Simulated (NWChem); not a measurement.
# the pair AlHSF2···CH5N: a chain of runs

Aim: a single-point energy (singlet CH6AlF2NS, B3LYP-D3(0)/6-31+G*), then the energy (singlet AlHSF2, B3LYP-D3(0)/6-31+G*), then a single-point energy (singlet CH5N, B3LYP-D3(0)/6-31+G*), then the energy (singlet AlHSF2, B3LYP-D3(0)/6-31+G*), then a single-point energy (singlet CH5N, B3LYP-D3(0)/6-31+G*) of CH6AlF2NS and its partners. 

Program for the calculation: NWChem 7.3.0.

### Step 1. Starting point

CH6AlF2NS: 12 atoms, total charge 0, spin state singlet. The two molecules were placed rigidly side by side, at 1.3 times their contact distance; the pair isn't optimised.

Bond lengths: F1–Al2 1.638 Å, Al2–F3 1.635 Å, Al2–S4 2.153 Å, C6–N7 1.453 Å, S4–H5 1.346 Å, C6–H8 1.100 Å, C6–H9 1.092 Å, C6–H10 1.092 Å, N7–H11 1.012 Å, N7–H12 1.012 Å. Some angles: F1–Al2–F3 119.3°, F1–Al2–S4 121.0°, F3–Al2–S4 119.7°, Al2–S4–H5 91.6°, C6–N7–H11 110.6°, C6–N7–H12 110.6°, N7–C6–H8 115.4°, N7–C6–H9 109.4°, N7–C6–H10 109.4°, H11–N7–H12 106.7°.

### Step 2. The energy at B3LYP-D3(0)/6-31+G(d) (spherical functions) (run 1)

ch6alf2ns.nw reads:

```
start ch6alf2ns
title "CH6AlF2NS"
memory stack 880 mb heap 220 mb global 1100 mb

geometry units angstrom noautosym nocenter noautoz
  F     0.882200    0.402640    1.503760
  Al    0.330300   -0.449960    0.219260
  F     0.810600   -2.000860    0.022860
  S    -1.013400    0.440440   -1.207740
  H    -1.009700    1.607740   -0.538140
  C     5.386930   -1.403340   -2.918400
  N     4.465920   -1.842540   -1.884030
  H     5.187580   -1.798460   -3.925260
  H     6.404240   -1.691030   -2.643430
  H     5.369890   -0.312840   -2.979270
  H     4.474320   -2.851140   -1.803620
  H     3.517260   -1.576410   -2.114620
end

basis spherical bse
  * library 6-31+G*
end

dft
  xc b3lyp
  mult 1
  disp vdw 3
  grid fine
  convergence energy 1e-08
  maxiter 100
  mulliken
  noprint "final vectors analysis"
end

task dft energy
```

Run with:

```bash
$ nwchem ch6alf2ns.nw > ch6alf2ns.out
```

The log of the run:

```text
[...]
          Wavefunction type:  closed shell.
          No. of atoms     :    12
          No. of electrons :    66
[...]
          Charge           :     0
          Spin multiplicity:     1
[...]
          AO basis - number of functions:   128
[...]
              XC Information
              --------------
                         B3LYP Method XC Potential
                     Hartree-Fock (Exact) Exchange  0.200
                        Slater Exchange Functional  0.800 local
                    Becke 1988 Exchange Functional  0.720 non-local
              Lee-Yang-Parr Correlation Functional  0.810
                  VWN I RPA Correlation Functional  0.190 local
[...]
 d= 0,ls=0.0,diis     1   -936.8396193385 -1.26D+03  1.35D-02  1.21D+00     2.7
[...]
 d= 0,ls=0.0,diis    10   -936.9774584077 -2.50D-09  3.62D-07  1.49D-09    20.6
         Total DFT energy =     -936.977458407711
      One electron energy =    -1938.346576159483
           Coulomb energy =      758.606487358280
    Exchange-Corr. energy =      -80.040631500433
 Nuclear repulsion energy =      322.806849869112
    Dispersion correction =       -0.003587975186
[...]
```

It took 21 s on 1 thread of AMD EPYC 9R45 (Zen 5), shared host; peak memory 0.13 GiB.

### Step 3. AlHSF2: the energy at B3LYP-D3(0)/6-31+G(d) (spherical functions) (run 2)

test.nw reads:

```
start test
title "AlF2HS B3LYP"
memory 2200 mb

geometry noautosym nocenter noautoz
 F     0.882200    0.402640    1.503760
 Al    0.330300   -0.449960    0.219260
 F     0.810600   -2.000860    0.022860
 S    -1.013400    0.440440   -1.207740
 H    -1.009700    1.607740   -0.538140
end

basis "ao basis" spherical bse
 * library 6-31+G*
end

dft
 xc b3lyp
 disp vdw 3
 grid fine
 convergence energy 1e-08
 iterations 100
 mulliken
 print low
end

task dft energy
```

Run with:

```bash
$ nwchem test.nw > test.out
```

The log of the run:

```text
[...]
 d= 0,ls=0.0,diis     1   -841.0066264052 -1.04D+03  1.91D-02  9.63D-01     1.0
[...]
 d= 0,ls=0.0,diis    10   -841.1157084771 -2.61D-10  1.82D-07  7.90D-11     7.1
         Total DFT energy =     -841.115708477147
      One electron energy =    -1565.107382264705
           Coulomb energy =      589.924511177490
    Exchange-Corr. energy =      -65.828102781381
 Nuclear repulsion energy =      199.896872895097
    Dispersion correction =       -0.001607503647
[...]
      Total Density - Mulliken Population Analysis
     ---------------------------------------------
    Atom       Charge   Shell Charges
 -----------   ------   -------------------------------------------------------
    1 F    9     9.36   2.00  0.92  3.32  1.07  2.01 -0.12  0.16  0.01
    2 Al  13    12.15   2.00  2.00  5.96  0.65  0.99  0.08  0.17 -0.01 -0.01  0.32
    3 F    9     9.38   2.00  0.92  3.32  1.07  2.01 -0.10  0.16  0.01
    4 S   16    16.25   2.00  2.00  5.97  1.37  3.11  0.51  1.19 -0.00  0.07  0.04
    5 H    1     0.87   0.50  0.38
[...]
```

Run time: 7.8 s. Hardware: 1 thread of AMD EPYC 9R45 (Zen 5), shared host; peak memory 0.12 GiB.

### Step 4. CH5N: the energy at B3LYP-D3(0)/6-31+G(d) (spherical functions) (run 3)

ch5n.nw reads:

```
start ch5n
memory stack 880 mb heap 220 mb global 1100 mb
charge 0
geometry noautosym nocenter noautoz
C     5.386930   -1.403340   -2.918400
N     4.465920   -1.842540   -1.884030
H     5.187580   -1.798460   -3.925260
H     6.404240   -1.691030   -2.643430
H     5.369890   -0.312840   -2.979270
H     4.474320   -2.851140   -1.803620
H     3.517260   -1.576410   -2.114620
end
basis spherical bse
* library 6-31+G*
end
dft
xc b3lyp
disp vdw 3
grid fine
convergence energy 1e-08
maxiter 100
mulliken
noprint "final vectors analysis"
end
task dft energy
```

Run with:

```bash
$ nwchem ch5n.nw > ch5n.out
```

The log of the run:

```text
[...]
          Wavefunction type:  closed shell.
          No. of atoms     :     7
          No. of electrons :    18
[...]
          Charge           :     0
          Spin multiplicity:     1
[...]
          AO basis - number of functions:    46
[...]
              XC Information
              --------------
                         B3LYP Method XC Potential
                     Hartree-Fock (Exact) Exchange  0.200
                        Slater Exchange Functional  0.800 local
                    Becke 1988 Exchange Functional  0.720 non-local
              Lee-Yang-Parr Correlation Functional  0.810
                  VWN I RPA Correlation Functional  0.190 local
[...]
 d= 0,ls=0.0,diis     1    -95.8318021741 -1.38D+02  1.49D-02  2.47D-01     0.3
[...]
 d= 0,ls=0.0,diis     8    -95.8607988711 -9.20D-10  1.03D-06  3.91D-09     1.9
         Total DFT energy =      -95.860798871050
      One electron energy =     -211.688672845361
           Coulomb energy =       87.900962365160
    Exchange-Corr. energy =      -14.212764003370
 Nuclear repulsion energy =       42.140946893375
    Dispersion correction =       -0.001271280854
[...]
      Total Density - Mulliken Population Analysis
     ---------------------------------------------
    Atom       Charge   Shell Charges
 -----------   ------   -------------------------------------------------------
    1 C    6     6.47   2.00  0.67  2.11  0.62  0.88  0.08  0.06  0.05
    2 N    7     7.80   2.00  0.78  2.51  0.88  1.47 -0.04  0.16  0.03
    3 H    1     0.83   0.54  0.30
    4 H    1     0.81   0.53  0.28
    5 H    1     0.81   0.53  0.28
    6 H    1     0.64   0.52  0.12
    7 H    1     0.64   0.52  0.12
[...]
```

Run time: 2.4 s. Hardware: 1 thread of AMD EPYC 9R45 (Zen 5), shared host; peak memory 0.12 GiB.

### Step 5. AlHSF2 among ghost functions: a single-point energy at B3LYP-D3(0)/6-31+G(d) (spherical functions, with ghost functions) (run 4)

alf2hs.nw reads:

```
start alf2hs
memory stack 880 mb heap 220 mb global 1100 mb

geometry units angstrom noautosym nocenter noautoz
 F        0.882200       0.402640       1.503760
 Al       0.330300      -0.449960       0.219260
 F        0.810600      -2.000860       0.022860
 S       -1.013400       0.440440      -1.207740
 H       -1.009700       1.607740      -0.538140
 bqC      5.386930    -1.403340    -2.918400
 bqN      4.465920    -1.842540    -1.884030
 bqH      5.187580    -1.798460    -3.925260
 bqH      6.404240    -1.691030    -2.643430
 bqH      5.369890    -0.312840    -2.979270
 bqH      4.474320    -2.851140    -1.803620
 bqH      3.517260    -1.576410    -2.114620
end

basis "ao basis" spherical bse
 F library 6-31+G*
 Al library 6-31+G*
 S library 6-31+G*
 H library 6-31+G*
 bqC library C 6-31+G*
 bqN library N 6-31+G*
 bqH library H 6-31+G*
end

dft
 xc b3lyp
 disp vdw 3
 grid fine
 convergence energy 1e-08
 iterations 100
 mulliken
 print low
end

task dft
```

Run with:

```bash
$ nwchem alf2hs.nw > alf2hs.out
```

The log of the run:

```text
[...]
 d= 0,ls=0.0,diis     1   -841.0066589979 -1.04D+03  1.23D-02  9.63D-01     2.5
[...]
 d= 0,ls=0.0,diis    10   -841.1157929464 -2.16D-10  1.21D-07  8.24D-11    19.4
         Total DFT energy =     -841.115792946371
      One electron energy =    -1565.106538360417
           Coulomb energy =      589.923351774055
    Exchange-Corr. energy =      -65.827871751459
 Nuclear repulsion energy =      199.896872895097
    Dispersion correction =       -0.001607503647
[...]
      Total Density - Mulliken Population Analysis
     ---------------------------------------------
    Atom       Charge   Shell Charges
 -----------   ------   -------------------------------------------------------
    1 F    9     9.35   2.00  0.92  3.32  1.07  2.01 -0.12  0.16  0.01
    2 Al  13    12.16   2.00  2.00  5.96  0.65  0.99  0.08  0.17 -0.01 -0.00  0.32
    3 F    9     9.37   2.00  0.92  3.32  1.07  2.01 -0.10  0.16  0.01
    4 S   16    16.24   2.00  2.00  5.97  1.37  3.11  0.51  1.19 -0.01  0.06  0.04
    5 H    1     0.87   0.50  0.38
    6 X    0    -0.00  -0.00  0.00 -0.00 -0.00  0.00 -0.00 -0.00 -0.00
    7 X    0     0.00   0.00  0.00  0.00 -0.00 -0.00  0.00  0.00 -0.00
    8 X    0     0.00  -0.00  0.00
    9 X    0     0.00  -0.00  0.00
   10 X    0     0.00  -0.00  0.00
[...]
```

Wall time 20 s (1 thread of AMD EPYC 9R45 (Zen 5), shared host); peak memory 0.13 GiB.

### Step 6. CH5N among ghost functions: a single-point energy at B3LYP-D3(0)/6-31+G(d) (spherical functions, with ghost functions) (run 5)

run.nw reads:

```
start run
title "CH5N B3LYP"
memory total 2200 mb

geometry units atomic noautosym nocenter noautoz
 C   10.17982235  -2.65192826  -5.51497672
 N    8.43936569  -3.48189597  -3.56030071
 H    9.80310545  -3.39859685  -7.41766637
 H   12.10225964  -3.19558357  -4.99535873
 H   10.14762142  -0.59118192  -5.63000435
 H    8.45523939  -5.38787374  -3.40834783
 H    6.64665811  -2.97898316  -3.99605266
 bqF      1.667116     0.760879     2.841695
 bqAl     0.624177    -0.850301     0.414341
 bqF      1.531812    -3.781077     0.043199
 bqS     -1.915048     0.832311    -2.282298
 bqH     -1.908056     3.038188    -1.016937
end

basis spherical bse
 C library 6-31+G*
 N library 6-31+G*
 H library 6-31+G*
 bqF library F 6-31+G*
 bqAl library Al 6-31+G*
 bqS library S 6-31+G*
 bqH library H 6-31+G*
end

dft
 xc b3lyp
 disp vdw 3
 grid fine
 convergence energy 1e-08
 maxiter 100
 mulliken
 noprint "final vectors analysis"
end

task dft energy
```

Run with:

```bash
$ nwchem run.nw > run.out
```

The log of the run:

```text
[...]
          Wavefunction type:  closed shell.
          No. of atoms     :    12
          No. of electrons :    18
[...]
          Charge           :     0
          Spin multiplicity:     1
[...]
          AO basis - number of functions:   128
[...]
              XC Information
              --------------
                         B3LYP Method XC Potential
                     Hartree-Fock (Exact) Exchange  0.200
                        Slater Exchange Functional  0.800 local
                    Becke 1988 Exchange Functional  0.720 non-local
              Lee-Yang-Parr Correlation Functional  0.810
                  VWN I RPA Correlation Functional  0.190 local
[...]
 d= 0,ls=0.0,diis     1    -95.8318295387 -1.38D+02  5.50D-03  2.48D-01     1.9
[...]
 d= 0,ls=0.0,diis     8    -95.8608590220 -9.28D-10  3.77D-07  4.01D-09    13.7
         Total DFT energy =      -95.860859022050
      One electron energy =     -211.688427415760
           Coulomb energy =       87.900579103565
    Exchange-Corr. energy =      -14.212683283538
 Nuclear repulsion energy =       42.140943854746
    Dispersion correction =       -0.001271281063
[...]
```

Wall time 14 s (1 thread of AMD EPYC 9R45 (Zen 5), shared host); peak memory 0.13 GiB.

### Step 7. What came out

| quantity | value |
| --- | --- |
| run 1, B3LYP-D3(0)/6-31+G*: total energy | -936.97746 Eh |
| run 1, B3LYP-D3(0)/6-31+G*: dipole moment | 1.82 D |
| run 1, B3LYP-D3(0)/6-31+G*: dispersion energy | -9.42 kJ/mol |
| AlHSF2: total energy | -841.11571 Eh |
| AlHSF2: dispersion energy | -4.22 kJ/mol |
| CH5N: total energy | -95.86080 Eh |
| CH5N: dipole moment | 1.52 D |
| CH5N: dispersion energy | -3.34 kJ/mol |
| AlHSF2 among ghost functions: total energy | -841.11579 Eh |
| AlHSF2 among ghost functions: dispersion energy | -4.22 kJ/mol |
| CH5N among ghost functions: total energy | -95.86086 Eh |
| CH5N among ghost functions: dipole moment | 1.52 D |
| CH5N among ghost functions: dispersion energy | -3.34 kJ/mol |
| interaction energy of the rigid parts AlHSF2 and CH5N (parts in their own basis; closest atoms 3.47 Å apart) | -0.026 eV |
| interaction energy of the rigid parts AlHSF2 and CH5N (parts in the whole basis, counterpoise; closest atoms 3.47 Å apart) | -0.022 eV |

In words: The interaction energy of the rigid parts AlHSF2 and CH5N (parts in their own basis; closest atoms 3.47 Å apart) is −0.03 eV (−0.6 kcal/mol): the parts attract. Without counterpoise this holds the superposition error of the basis. The interaction energy of the rigid parts AlHSF2 and CH5N (parts in the whole basis, counterpoise; closest atoms 3.47 Å apart) is −0.02 eV (−0.5 kcal/mol): the parts attract. The basis-set superposition error is 0.4 kJ/mol. Mulliken charges (run 1, B3LYP-D3(0)/6-31+G*) run from -0.79 on N7 to +0.84 on Al2; in a basis this large or diffuse they mean little.
